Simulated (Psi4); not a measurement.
# C2H3In (InH2(CCH)): HF/3-21G

Aim: a single-point energy of C2H3In (InH2(CCH)). The job is set up through a Python script.

Program for the calculation: Psi4 1.11.

## 1. Starting point

C2H3In: 6 atoms, total charge 0, spin state singlet. As SMILES, `[H][In]([H])[C]#C`. The shape comes from GFN2-xTB, which is rough for such elements, and wasn't checked as a minimum.

Bond lengths: In1–C4 2.134 Å, C4–C5 1.206 Å, In1–H2 1.721 Å, In1–H3 1.722 Å, C5–H6 1.057 Å. Angles: In1–C4–C5 179.3°, H2–In1–C4 120.3°, H3–In1–C4 120.4°, C4–C5–H6 179.6°, H2–In1–H3 119.3°.

## 2. The energy at HF/3-21G

The input, calc.py:

```python
import psi4

psi4.set_memory(1600000000)
psi4.set_num_threads(1)
psi4.set_output_file('c2h3in.out', False)

molecule = psi4.geometry("""
In
H 1 1.720517
H 1 1.721561 2 119.29534
C 1 2.133969 2 120.30841 3 179.44055
C 4 1.206188 2 153.09105 1 179.34808
H 5 1.056708 2 160.46037 1 179.08448
symmetry c1
""")

psi4.set_options(dict(basis='3-21G', reference='rhf', puream=True, e_convergence=1e-09, d_convergence=1e-08, scf_type='pk'))

e = psi4.energy('scf')
print(f'total energy {e:.8f} hartree = {e * 27.211386:.5f} eV')
for k, v in sorted(psi4.core.scalar_variables().items()):
    print(f'{k:45s} {v:18.10f}')
```

The run is started by

```console
$ python calc.py
```

c2h3in.out:

```text
Psi4 1.11 release

   => Loading Basis Set <=

    Name: 3-21G
    Role: ORBITAL
    Keyword: BASIS

         ---------------------------------------------------------
                                   SCF
                              RHF Reference
                        1 Threads,   1525 MiB Core
         ---------------------------------------------------------

  ==> Geometry <==

    Molecular point group: c1
    Full point group: C1

    Geometry (in Angstrom), charge = 0, multiplicity = 1:

       Center              X                  Y                   Z               Mass
    ------------   -----------------  -----------------  -----------------  -----------------
         IN          -0.004793635699     0.416423642841     0.242091037442   114.903878776000
         H           -0.004793635699     0.416423642841     1.962608037442     1.007825032230
         H           -0.004793635699     1.917812609234    -0.600288596877     1.007825032230
         C            0.013194758674    -1.425789822303    -0.834825700041    12.000000000000
         C            0.029633023677    -2.473138327760    -1.432889561935    12.000000000000
         H            0.046174918861    -3.387548029193    -1.962241109486     1.007825032230

  Running in c1 symmetry.

  Rotational constants: A =      3.79107  B =      0.09546  C =      0.09311 [cm^-1]
  Rotational constants: A = 113653.53285  B =   2861.78052  C =   2791.50179 [MHz]
  Nuclear repulsion =  179.405172535399061

  Charge       = 0
  Multiplicity = 1
  Electrons    = 64
  Nalpha       = 32
  Nbeta        = 32

  ==> Algorithm <==

  SCF Algorithm Type is PK.
  DIIS enabled.
  MOM disabled.
  Fractional occupation disabled.
  Guess Type is SAD.
  Energy threshold   = 1.00e-09
  Density threshold  = 1.00e-08
  Integral threshold = 1.00e-12

  ==> Primary Basis <==

  Basis Set: 3-21G
    Blend: 3-21G
    Number of shells: 29
    Number of basis functions: 55
    Number of Cartesian functions: 57
    Spherical Harmonics?: true
    Max angular momentum: 2

  ==> Integral Setup <==

  Using in-core PK algorithm.
   Calculation information:
      Number of atoms:                   6
      Number of AO shells:              29
      Number of primitives:             60
      Number of atomic orbitals:        57
      Number of basis functions:        55

      Integral cutoff                 1.00e-12
      Number of threads:                 1

  Performing in-core PK
  Using 2373140 doubles for integral storage.
  We computed 76056 shell quartets total.
  Whereas there are 94830 unique shell quartets.

  ==> DiskJK: Disk-Based J/K Matrices <==

    J tasked:                  Yes
    K tasked:                  Yes
    wK tasked:                  No
    Memory [MiB]:             1144
    Schwarz Cutoff:          1E-12

  Minimum eigenvalue in the overlap matrix is 2.8306008646E-03.
  Reciprocal condition number of the overlap matrix is 7.9308207004E-04.
    Using symmetric orthogonalization.

  ==> Pre-Iterations <==

  SCF Guess: Superposition of Atomic Densities via on-the-fly atomic UHF (no occupation information).

   -------------------------
    Irrep   Nso     Nmo
   -------------------------
     A         55      55
   -------------------------
    Total      55      55
   -------------------------

  ==> Iterations <==

                        Total Energy        Delta E     RMS |[F,P]|

   @RHF iter SAD: -5787.47125149410385   -5.78747e+03   0.00000e+00
   @RHF iter   1: -5791.39990526254860   -3.92865e+00   1.11467e-02 DIIS/ADIIS
   @RHF iter   2: -5791.69557328674091   -2.95668e-01   2.17117e-03 DIIS/ADIIS
   @RHF iter   3: -5791.70282874579425   -7.25546e-03   1.36084e-03 DIIS/ADIIS
   @RHF iter   4: -5791.70551160905779   -2.68286e-03   2.32525e-04 DIIS/ADIIS
   @RHF iter   5: -5791.70570352372943   -1.91915e-04   5.81828e-05 DIIS
   @RHF iter   6: -5791.70571345254484   -9.92882e-06   1.49096e-05 DIIS
   @RHF iter   7: -5791.70571498357640   -1.53103e-06   6.06492e-06 DIIS
   @RHF iter   8: -5791.70571538154945   -3.97973e-07   2.65160e-06 DIIS
   @RHF iter   9: -5791.70571547575219   -9.42027e-08   4.63542e-07 DIIS
   @RHF iter  10: -5791.70571547807231   -2.32012e-09   7.02516e-08 DIIS
   @RHF iter  11: -5791.70571547811414   -4.18368e-11   1.09589e-08 DIIS
   @RHF iter  12: -5791.70571547811687   -2.72848e-12   1.20436e-09 DIIS
  Energy and wave function converged.

  ==> Post-Iterations <==

    Orbital Energies [Eh]
    ---------------------

    Doubly Occupied:

       1A   -991.718826     2A   -148.688345     3A   -138.120211
       4A   -138.119089     5A   -138.118959     6A    -29.568321
       7A    -25.111004     8A    -25.106264     9A    -25.106104
      10A    -17.512187    11A    -17.510525    12A    -17.510157
      13A    -17.507359    14A    -17.506502    15A    -11.166268
      16A    -11.154217    17A     -5.010303    18A     -3.483662
      19A     -3.476271    20A     -3.475345    21A     -1.114347
      22A     -1.107407    23A     -1.107061    24A     -1.104822
      25A     -1.103894    26A     -1.007152    27A     -0.717688
      28A     -0.575958    29A     -0.459139    30A     -0.419264
      31A     -0.390914    32A     -0.378846

    Virtual:

      33A      0.026052    34A      0.144491    35A      0.164667
      36A      0.166420    37A      0.234295    38A      0.241693
      39A      0.258642    40A      0.312155    41A      0.333024
      42A      0.398888    43A      0.409721    44A      0.762402
      45A      0.993541    46A      1.003309    47A      1.133059
      48A      1.164588    49A      1.174340    50A      1.295617
      51A      1.340993    52A      1.376572    53A      1.500925
      54A      1.607460    55A      2.230637

    Final Occupation by Irrep:
              A
    DOCC [    32 ]
    NA   [    32 ]
    NB   [    32 ]

  @RHF Final Energy: -5791.70571547811687

   => Energetics <=

    Nuclear Repulsion Energy =            179.4051725353990605
    One-Electron Energy =               -8353.3089537211762945
    Two-Electron Energy =                2382.1980657076592252
    Total Energy =                      -5791.7057154781177815

Computation Completed

Properties will be evaluated at   0.000000,   0.000000,   0.000000 [a0]

Properties computed using the SCF density matrix

 Multipole Moments:

 ------------------------------------------------------------------------------------
     Multipole            Electronic (a.u.)      Nuclear  (a.u.)        Total (a.u.)
 ------------------------------------------------------------------------------------

 L = 1.  Multiply by 2.5417464519 to convert [e a0] to [Debye]
 Dipole X            :         -0.1170049            0.1108630           -0.0061419
 Dipole Y            :          7.6081322           -7.6385039           -0.0303717
 Dipole Z            :          4.4154282           -4.4290502           -0.0136219
 Magnitude           :                                                    0.0338484

 ------------------------------------------------------------------------------------

	total time  =          2 seconds =       0.03 minutes
```

The script printed:

```text
total energy -5791.70571548 hartree = -157600.33982 eV
CURRENT ENERGY                                  -5791.7057154781
CURRENT REFERENCE ENERGY                        -5791.7057154781
DD SOLVATION ENERGY                                 0.0000000000
HF KINETIC ENERGY                                5803.6580316087
HF POTENTIAL ENERGY                            -11595.3637470868
HF TOTAL ENERGY                                 -5791.7057154781
HF VIRIAL RATIO                                     1.9979405547
NUCLEAR REPULSION ENERGY                          179.4051725354
ONE-ELECTRON ENERGY                             -8353.3089537212
PCM POLARIZATION ENERGY                             0.0000000000
PE ENERGY                                           0.0000000000
SCF ITERATION ENERGY                            -5791.7057154781
SCF ITERATIONS                                     12.0000000000
SCF TOTAL ENERGY                                -5791.7057154781
TWO-ELECTRON ENERGY                              2382.1980657077
```

Wall time 2.9 s (1 thread of Intel Xeon Platinum 8375C at 2.90GHz (Ice Lake), shared host); peak memory 0.2 GiB.

## 3. What came out

At HF/3-21G:

| quantity | value |
| --- | --- |
| total energy | -5791.70572 Eh |
| dipole moment | 0.09 D |
| HOMO energy | -10.31 eV |
| LUMO energy | 0.71 eV |
| HOMO–LUMO gap | 11.02 eV |

What this shows: Relativity is left out although the molecule holds a heavy atom.
